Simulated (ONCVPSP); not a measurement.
# An ONCV potential for Ge, from input to tests

Do these settings give a usable potential? It is generated, then checked for transferability, scattering, ghosts and hardness.

The numbers are computed with ONCVPSP 4.0.1.1 (patched build) (PBE, scalar-relativistic, spin-unpolarised reference atom).

### Step 1. The atom and the settings

The settings as typed:

* element: germanium (Ge, Z = 32)
* type: optimised norm-conserving Vanderbilt (ONCV)
* frozen core: [Ne]
* valence charge: 22
* reference configuration: 3s2 3p6 3d10 4s2 4p2
* partial waves: 3s+4s: rc 0.80 bohr, ncon 4, nbas 8, qcut 16.4 1/bohr, 2 projectors; 3p+4p: rc 1.20 bohr, ncon 4, nbas 8, qcut 12.8 1/bohr, 2 projectors; 3d: rc 1.00 bohr, ncon 4, nbas 7, qcut 17.1 1/bohr, 2 projectors, debl 0.3 Ha
* local potential: polynomial inside 0.55 bohr (lpopt 4, dvloc0 -1 Ha)
* core correction: Teter function, fcfact 3, rcfact 1

### Step 2. Generating the potential

File Ge.dat:

```
# ATOM AND REFERENCE CONFIGURATION
# atsym  z   nc   nv     iexc    psfile
  Ge 32.00    3    5        4      upf
#
#   n    l    f
    1    0    2.00
    2    0    2.00
    2    1    6.00
    3    0    2.00
    3    1    6.00
    3    2   10.00
    4    0    2.00
    4    1    2.00
#
# PSEUDOPOTENTIAL AND OPTIMIZATION
# lmax
    2
#
#   l,   rc,      ep,       ncon, nbas, qcut
    0    0.80    0.00    4    8   16.40
    1    1.20    0.00    4    8   12.80
    2    1.00    0.00    4    7   17.10
#
# LOCAL POTENTIAL
# lloc, lpopt,  rc(5),   dvloc0
    4    4    0.55   -1.00
#
# VANDERBILT-KLEINMAN-BYLANDER PROJECTORs
# l, nproj, debl
    0    2    2.40
    1    2    3.50
    2    2    0.30
#
# MODEL CORE CHARGE
# icmod, fcfact, rcfact
    3    3.00    1.00
#
# LOG DERIVATIVE ANALYSIS
# epsh1, epsh2, depsh
   -8.00    5.00    0.04
#
# OUTPUT GRID
# rlmax, drl
    6.00    0.01
#
# TEST CONFIGURATIONS
# ncnf
    4
# nvcnf
#   n    l    f
    5
    3    0    2.00
    3    1    6.00
    3    2   10.00
    4    0    2.00
    4    1    1.00
#
    5
    3    0    2.00
    3    1    6.00
    3    2   10.00
    4    0    2.00
    4    1    0.00
#
    5
    3    0    2.00
    3    1    6.00
    3    2   10.00
    4    0    1.00
    4    1    0.00
#
    5
    3    0    2.00
    3    1    6.00
    3    2    9.00
    4    0    2.00
    4    1    2.00
#
```

Launch:

```
$ oncvpsp.x < Ge.dat > Ge.out
```

The output, Ge.out (without the consistency checks and plot data):

```text
ONCVPSP  (Optimized Norm-Conservinng Vanderbilt PSeudopotential)
scalar-relativistic version 4.0.1.1, modified

#   n    l    f        energy (Ha)
    1    0    2.00    -4.0281571E+02
    2    0    2.00    -5.0412488E+01
    2    1    6.00    -4.4051811E+01
    3    0    2.00    -6.1919266E+00
    3    1    6.00    -4.2489733E+00
    3    2   10.00    -1.0771536E+00
    4    0    2.00    -4.3112376E-01
    4    1    2.00    -1.4315416E-01

Reference configufation results
  iterations    25
  all-electron total energy (Ha)   -2.09883316D+03

Begin loop to  construct optimized pseudo wave functions
and semi-local pseudopoentials for all angular momenta

Calculating optimized projector #   1

 for l=   0

    Fraction of norm inside rc  0.797770
    Optimizing pswf for qcut=  16.41 a_B^-1,  ecut= 134.61 Ha
    Residual kinetic energy error=  9.92D-07 Ha

    Energy error per electron        Cutoff
         Ha          eV             Ha
         0.01000     0.27211       77.84
         0.00100     0.02721       96.55
         0.00010     0.00272      111.43
         0.00001     0.00027      122.70

Calculating optimized projector #   2

 for l=   0

    Fraction of norm inside rc  0.035862
    Optimizing pswf for qcut=  16.41 a_B^-1,  ecut= 134.61 Ha
    Residual kinetic energy error=  2.78D-07 Ha

    Energy error per electron        Cutoff
         Ha          eV             Ha
         0.01000     0.27211       59.05
         0.00100     0.02721       82.77
         0.00010     0.00272      101.38
         0.00001     0.00027      116.59

Calculating optimized projector #   1

 for l=   1

    Fraction of norm inside rc  0.964727
    Optimizing pswf for qcut=  12.80 a_B^-1,  ecut=  81.96 Ha
    Residual kinetic energy error=  1.24D-07 Ha

    Energy error per electron        Cutoff
         Ha          eV             Ha
         0.01000     0.27211       44.64
         0.00100     0.02721       55.08
         0.00010     0.00272       63.96
         0.00001     0.00027       70.97

Calculating optimized projector #   2

 for l=   1

    Fraction of norm inside rc  0.035639
    Optimizing pswf for qcut=  12.80 a_B^-1,  ecut=  81.96 Ha
    Residual kinetic energy error=  2.39D-08 Ha

    Energy error per electron        Cutoff
         Ha          eV             Ha
         0.01000     0.27211       30.99
         0.00100     0.02721       44.18
         0.00010     0.00272       55.43
         0.00001     0.00027       64.96

WARNING wellstate: negative energy specified for n= 4 l=  2
WARNING scattering state with energy  0.25000000
WARNING will be used for the first projector

   Wellstate for l =  2  n =  4
     eigenvalue =   0.2500
     asymptotic potential =   0.7500
     half-point radius =  6.3289

Calculating optimized projector #   1

 for l=   2

    Fraction of norm inside rc  0.797602
    Optimizing pswf for qcut=  17.09 a_B^-1,  ecut= 145.98 Ha
    Residual kinetic energy error=  5.43D-07 Ha

    Energy error per electron        Cutoff
         Ha          eV             Ha
         0.01000     0.27211       93.98
         0.00100     0.02721      110.46
         0.00010     0.00272      123.49
         0.00001     0.00027      133.71

Calculating optimized projector #   2

 for l=   2

    Fraction of norm inside rc  0.017773
    Optimizing pswf for qcut=  17.09 a_B^-1,  ecut= 145.98 Ha
    Residual kinetic energy error=  4.64D-08 Ha

    Energy error per electron        Cutoff
         Ha          eV             Ha
         0.01000     0.27211       64.66
         0.00100     0.02721       88.34
         0.00010     0.00272      107.16
         0.00001     0.00027      122.05

Construct Vanderbilt / Kleinmman-Bylander projectors

B matrix Hermiticity error, ll=   0
   1   2    1.0905E-03

  Orthonormal projector coefficients  3.8822E+01  4.5268E+00

B matrix Hermiticity error, ll=   1
   1   2    4.6081E-04

  Orthonormal projector coefficients  1.9361E+01  4.8436E+00

B matrix Hermiticity error, ll=   2
   1   2    1.0449E-04

  Orthonormal projector coefficients -1.1476E+01 -4.1155E+00

Model core correction analysis
  based on d2Exc/dn_idn_j

d2excae - all-electron derivatives

   -4.648929D-02   -4.352233D-02   -3.467127D-02   -2.695148D-03
   -1.221548D-03
   -4.352246D-02   -4.229307D-02   -3.426793D-02   -3.107600D-03
   -1.380043D-03
   -3.467157D-02   -3.426811D-02   -3.327379D-02   -5.844769D-03
   -2.590945D-03
   -2.695004D-03   -3.107385D-03   -5.844301D-03   -3.187473D-02
   -2.444178D-02
   -1.221536D-03   -1.380006D-03   -2.590760D-03   -2.444037D-02
   -2.623767D-02

d2excps - pseudofunction derivatives with no core correction

   -4.572492D-02   -4.391581D-02   -3.894414D-02   -2.751611D-03
   -1.296744D-03
   -4.391586D-02   -4.266557D-02   -3.780386D-02   -3.218078D-03
   -1.438471D-03
   -3.894430D-02   -3.780397D-02   -3.516416D-02   -6.076271D-03
   -2.702297D-03
   -2.751462D-03   -3.217862D-03   -6.075808D-03   -3.188048D-02
   -2.444836D-02
   -1.296729D-03   -1.438435D-03   -2.702115D-03   -2.444695D-02
   -2.624080D-02

rms 2nd derivative error    1.628569E-03

rmatch, rhocmatch    0.3078  121.2061

Teter function model core charge with specified parameters

d2excps - pseudofunction derivatives with core correction

   -4.548918D-02   -4.354835D-02   -3.887912D-02   -2.727404D-03
   -1.276401D-03
   -4.354841D-02   -4.210230D-02   -3.772155D-02   -3.179458D-03
   -1.406797D-03
   -3.887928D-02   -3.772165D-02   -3.516171D-02   -6.070127D-03
   -2.697762D-03
   -2.727255D-03   -3.179240D-03   -6.069665D-03   -3.187792D-02
   -2.444619D-02
   -1.276386D-03   -1.406759D-03   -2.697580D-03   -2.444478D-02
   -2.623901D-02

rms 2nd derivative error    1.600147E-03

Pseudoatom total energy -290.362042

Diagnostic tests using Vanderbilt-Kleinman-Bylander pseudopotentials
  1 or more projectors used as specified by nproj input data

   l    rcore       rmatch      e in        delta e   norm test  slope test

   0   0.8016025   0.8259409  -6.1919266  -0.0000479   1.0003044   1.0003434
   0   0.8016025   0.8259409  -0.4311238   0.0000327   1.0001948   1.0001535

   1   1.2039869   1.2405425  -4.2489733   0.0000982   1.0002018   1.0002081
   1   1.2039869   1.2405425  -0.1431542   0.0000137   1.0001009   1.0000538

   2   1.0001943   1.0305623  -1.0771536  -0.0000226   1.0002142   1.0002400
   2   1.0001943   1.0305623   0.2500000  -0.0000148   1.0003901   1.0003901

 Testing for bound ghosts
   n   l    E NL Schr. Eq   E Basis Diag.   E Cutoff

   1   0       -6.191975       -6.191788    408.86
   2   0       -0.431091        0.224240    408.86

   2   1       -4.248875       -4.248861    210.18
   3   1       -0.143141        0.044905    210.18

   3   2       -1.077176       -1.074484    258.36

 Testing for highly-localized positive-energy ghosts
       l    <radius>/rc     E Basis Diag.   E Cutoff

       0        0.963648       39.356639    408.86  WARNING - GHOST(+)

Test configuration 0

   n   l     f        eae           eps        diff
   1   0  2.0000 -402.81570560
   2   0  2.0000  -50.41248757
   2   1  6.0000  -44.05181077
   3   0  2.0000   -6.19192659   -6.19197451   -4.79D-05
   3   1  6.0000   -4.24897334   -4.24887515    9.82D-05
   3   2 10.0000   -1.07715362   -1.07717618   -2.26D-05
   4   0  2.0000   -0.43112376   -0.43109106    3.27D-05
   4   1  2.0000   -0.14315416   -0.14314051    1.37D-05

    Total energies and differences
      AE_ref= -2.09883316D+03  AE_tst= -2.09883316D+03  dif=  0.00D+00
      PS_ref= -2.90362042D+02  PS_tst= -2.90362042D+02  dif= -5.12D-13
      PSP excitation error=  5.12D-13

Test configuration 1

   n   l     f        eae           eps        diff
   1   0  2.0000 -403.15060002
   2   0  2.0000  -50.74465659
   2   1  6.0000  -44.38432619
   3   0  2.0000   -6.52362329   -6.52366119   -3.79D-05
   3   1  6.0000   -4.58069972   -4.58057646    1.23D-04
   3   2 10.0000   -1.40818962   -1.40825351   -6.39D-05
   4   0  2.0000   -0.72980429   -0.72975824    4.61D-05
   4   1  1.0000   -0.41315242   -0.41312702    2.54D-05

    Total energies and differences
      AE_ref= -2.09883316D+03  AE_tst= -2.09855959D+03  dif=  2.74D-01
      PS_ref= -2.90362042D+02  PS_tst= -2.90088457D+02  dif=  2.74D-01
      PSP excitation error= -1.56D-05

Test configuration 2

   n   l     f        eae           eps        diff
   1   0  2.0000 -403.55957955
   2   0  2.0000  -51.14734444
   2   1  6.0000  -44.78776752
   3   0  2.0000   -6.92516083   -6.92519771   -3.69D-05
   3   1  6.0000   -4.98220147   -4.98204518    1.56D-04
   3   2 10.0000   -1.80786425   -1.80804183   -1.78D-04
   4   0  2.0000   -1.07491036   -1.07484489    6.55D-05

    Total energies and differences
      AE_ref= -2.09883316D+03  AE_tst= -2.09799220D+03  dif=  8.41D-01
      PS_ref= -2.90362042D+02  PS_tst= -2.89521028D+02  dif=  8.41D-01
      PSP excitation error= -6.06D-05

Test configuration 3

   n   l     f        eae           eps        diff
   1   0  2.0000 -404.08879965
   2   0  2.0000  -51.66384468
   2   1  6.0000  -45.30535013
   3   0  2.0000   -7.44173834   -7.44181976   -8.14D-05
   3   1  6.0000   -5.49827965   -5.49813168    1.48D-04
   3   2 10.0000   -2.31871468   -2.31923627   -5.22D-04
   4   0  1.0000   -1.48670540   -1.48659965    1.06D-04

    Total energies and differences
      AE_ref= -2.09883316D+03  AE_tst= -2.09671363D+03  dif=  2.12D+00
      PS_ref= -2.90362042D+02  PS_tst= -2.88242400D+02  dif=  2.12D+00
      PSP excitation error= -1.19D-04

Test configuration 4

   n   l     f        eae           eps        diff
   1   0  2.0000 -403.60108251
   2   0  2.0000  -51.23847114
   2   1  6.0000  -44.87440571
   3   0  2.0000   -6.93659306   -6.93720149   -6.08D-04
   3   1  6.0000   -4.98495306   -4.98501322   -6.02D-05
   3   2  9.0000   -1.79004533   -1.78602134    4.02D-03
   4   0  2.0000   -0.83547394   -0.83557933   -1.05D-04
   4   1  2.0000   -0.48434661   -0.48437229   -2.57D-05

    Total energies and differences
      AE_ref= -2.09883316D+03  AE_tst= -2.09741149D+03  dif=  1.42D+00
      PS_ref= -2.90362042D+02  PS_tst= -2.88941851D+02  dif=  1.42D+00
      PSP excitation error=  1.48D-03
```

Wall time 3.4 s (1 thread of AMD EPYC 9R45, shared host).

The projector energies used in the d channel were -1.077, 0.250 Ha; the program set a typed value aside.

All-electron and pseudo partial waves u(r) = r·R(r), from the program's wave files:

```
r (bohr)    3p AE   3p PS    3s AE   3s PS
   0.060  -0.5058  0.0441   0.0121  0.0591
   0.120  -0.7060  0.1696  -0.6987  0.1564
   0.180  -0.4128  0.3573  -0.6497  0.3142
   0.240   0.0792  0.5802  -0.1613  0.5305
   0.300   0.5579  0.8081   0.4100  0.7802
   0.360   0.9305  1.0129   0.8824  1.0241
   0.420   1.1753  1.1735   1.1994  1.2235
   0.480   1.3043  1.2770   1.3667  1.3511
   0.540   1.3437  1.3213   1.4169  1.3990
   0.600   1.3194  1.3113   1.3848  1.3750
   0.660   1.2531  1.2574   1.3001  1.2969
   0.720   1.1624  1.1728   1.1866  1.1858
   0.780   1.0593  1.0703   1.0604  1.0601
   0.840   0.9526  0.9610   0.9328  0.9325
   0.900   0.8477  0.8528   0.8104  0.8102
   0.960   0.7482  0.7505   0.6972  0.6970
   1.020   0.6560  0.6567   0.5951  0.5950
   1.080   0.5720  0.5720   0.5047  0.5046
   1.140   0.4965  0.4964   0.4258  0.4257
   1.200   0.4294  0.4293   0.3576  0.3574
   1.260   0.3702  0.3701   0.2991  0.2990
   1.320   0.3183  0.3182   0.2495  0.2494
   1.380   0.2730  0.2730   0.2075  0.2074
   1.440   0.2337  0.2337   0.1721  0.1720
   1.500   0.1998  0.1998   0.1425  0.1425
   1.560   0.1705  0.1705   0.1178  0.1178
```

Densities times 4π (e/bohr³); a dash where the program caps the true core:

```
r (bohr)  pseudo valence  true core  model core
   0.060           5.674          –       322.3
   0.180            45.5          –       118.7
   0.300           114.1      141.7       12.51
   0.420           139.6      12.92       0.091
   0.540           105.3      1.103    0.005392
   0.660            60.1    0.09088   0.0003135
   0.780           30.94   0.007579   4.637e-06
   0.900           15.99  0.0006317   3.831e-06
   1.020           8.612  5.351e-05           0
   1.140           4.918  4.636e-06           0
   1.260           3.023    4.2e-07           0
   1.380           2.012          0           0
   1.500           1.438          0           0
```

### Step 3. Transferability, from the output's test configurations

Excitation and ionisation energies from 3s2 3p6 3d10 4s2 4p2, with the error of the potential.

| valence configuration | charge | ΔE all-electron (eV) | error AE − PS (meV) |
| --- | --- | --- | --- |
| 3s2 3p6 3d10 4s2 4p1 | +1 | 7.444 | -0.4 |
| 3s2 3p6 3d10 4s2 4p0 | +2 | 22.884 | -1.6 |
| 3s2 3p6 3d10 4s1 4p0 | +3 | 57.675 | -3.2 |
| 3s2 3p6 3d9 4s2 4p2 | +1 | 38.686 | +40 |

### Step 4. Logarithmic derivatives

Taken from the files of the generation run. The phase is arctan(r·R′/R) of the radial function R, unwrapped, with energies in Ha. A pole is an energy at which the radial function vanishes at the test radius. The pseudo phase is shifted by a multiple of π to meet the all-electron one at the reference energy. Levels narrower than the energy grid can be missing from the poles. The last column is the largest difference on the grid between −0.5 and +0.5 Ha.

```tsv
channel	radius (bohr)	reference (Ha)	poles AE	poles PS	window around the reference with phases within 0.05 rad (Ha)	largest difference near zero (rad)
s	0.81	-0.43	-1.83	-1.83	the whole range	0.000
p	1.22	-0.14	-3.78	-3.78	the whole range	0.000
d	1.01	-1.08	0.42	0.42	the whole range	0.000
```

Phases (rad) along the scan:

```
E (Ha)    p AE    p PS    d AE    d PS
 -7.96   1.242   1.242   1.218   1.218
 -7.24   1.199   1.199   1.190   1.190
 -6.52   1.127   1.127   1.154   1.154
 -5.80   0.975   0.975   1.106   1.106
 -5.08   0.380   0.381   1.039   1.039
 -4.36  -1.220  -1.220   0.937   0.937
 -3.64  -1.612  -1.612   0.763   0.763
 -2.92  -1.753  -1.753   0.422   0.422
 -2.20  -1.848  -1.848  -0.238  -0.238
 -1.48  -1.940  -1.940  -0.923  -0.923
 -0.76  -2.052  -2.052  -1.291  -1.291
 -0.04  -2.213  -2.213  -1.486  -1.486
  0.68  -2.475  -2.475  -1.612  -1.612
  1.40  -2.919  -2.918  -1.709  -1.709
  2.12  -3.492  -3.491  -1.799  -1.799
  2.84  -3.933  -3.933  -1.895  -1.895
  3.56  -4.191  -4.191  -2.012  -2.011
  4.28  -4.344  -4.344  -2.173  -2.173
  5.00  -4.442  -4.442  -2.420  -2.419
```

### Step 5. Convergence and ghost test

Read off the output, the cutoffs (Ha) at which the residual kinetic energy of the hardest occupied pseudo-wave falls to 1 and 0.1 mHa per electron: 110 Ha and 123 Ha.

The program's own ghost test: no bound ghost flagged; GHOST(+) flagged for s at 1070.9 eV.

Cutoff (Ha) at which the first wave of each channel reaches a given error (Ha per electron):

```
  error      s     p      d
1.0e-02   77.8  44.6   94.0
3.2e-03   87.4  50.4  102.7
1.0e-03   96.5  55.1  110.5
3.2e-04  104.4  59.8  117.4
1.0e-04  111.4  64.0  123.5
3.2e-05  117.6  67.5  129.0
1.0e-05  122.7  71.0  133.7
```

### Step 6. What came out

| quantity | value |
| --- | --- |
| cutoffs for 1 and 0.1 mHa per electron, occupied waves | 110 Ha and 123 Ha |
| bound ghosts | none found |
| GHOST(+) flags | s at 1071 eV |
| largest test error (AE − PS) | +40 meV, for 3s2 3p6 3d9 4s2 4p2 |
| largest phase difference near zero energy, channels read | 0.000 rad |
| rms error of d²Exc/dn², without and with the model core | 1.63 and 1.60 mHa |
| projector energies reset by the program | d: -1.077, 0.250 Ha |

**Reading.** The worst unpolarised test, 3s2 3p6 3d9 4s2 4p2, is off by 40 meV on 38.7 eV; by total energies transferability rates as fair. By its cutoff, 110 Ha for the looser tolerance, it is very hard. It is free of bound ghosts as far as tested. Near zero energy the phases of the channels with partial waves agree within 0.001 rad. The program also flags highly localised states, GHOST(+) (s). All of this concerns the isolated atom, not yet a solid.
